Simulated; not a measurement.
Predict the output of the script below (the DFT code, driven from Python).

`field.py`:
```python
"""Dipole of B2FH3O in the field of point charges."""

import dft as az
import numpy as np


def main() -> None:
    molecule = (
        az.Crystal.molecule()
        .atom("B", (-0.6, 0.9392, -0.0803))
        .atom("O", (0.4156, 0.4223, 0.7357))
        .atom("B", (0.6852, -0.8814, 0.1403))
        .atom("F", (0.132, -2.0563, 0.6523))
        .atom("H", (-0.3814, 1.6656, -1.0336))
        .atom("H", (-1.7804, 0.827, 0.2015))
        .atom("H", (1.5903, -0.9844, -0.6617))
    )

    setup = molecule.calculation().basis(gaussian="def2-SVPD").functional("PBE", dispersion="d3bj").forces()
    # charges +q and -q at -R and +R make a nearly even field 2 k q / R^2 at the centre
    centre = np.mean([site.position_ang for site in molecule.cartesian_sites], axis=0)
    field = 2 * 14.399645 * 4.0 / 25.0 ** 2


    def dipole(axis, sign):
        arm = 25.0 * np.eye(3)[axis]
        pair = [{"charge": sign * 4.0, "position_ang": (centre - arm).tolist()}, {"charge": -sign * 4.0, "position_ang": (centre + arm).tolist()}]
        deck = setup.input().set(az.key.basis.gaussian.point_charges, pair)
        return np.array(az.Session.from_dict(deck).plan().execute().report["charge_distribution"]["dipole_moment_e_ang"])


    print(f"field {field:.4f} V/A")
    alpha = np.array([(dipole(axis, 1) - dipole(axis, -1)) / (2 * field) * 14.399645 for axis in range(3)])
    print("polarisability tensor (A^3)")
    print(np.array2string(alpha, precision=3, suppress_small=True))
    print(f"mean {np.trace(alpha) / 3:.3f} A^3 = {np.trace(alpha) / 3 / 0.14818471:.2f} bohr^3")


if __name__ == "__main__":
    main()
```

Running `python field.py` prints:
```text
field 0.1843 V/A
polarisability tensor (A^3)
[[ 5.289 -0.45  -0.196]
 [-0.445  5.79  -0.427]
 [-0.188 -0.416  4.714]]
mean 5.264 A^3 = 35.52 bohr^3
```

The geometry is a force-field or estimated start, not a minimum of this method, and the basis set is short of its limit. The field of two point charges is only nearly even. Run time: 15 s on 1 thread of Arm Neoverse V1, with other jobs on the host, peak memory 0.19 GiB.

(Lines on the test bed's own set-up are left out of the output.)
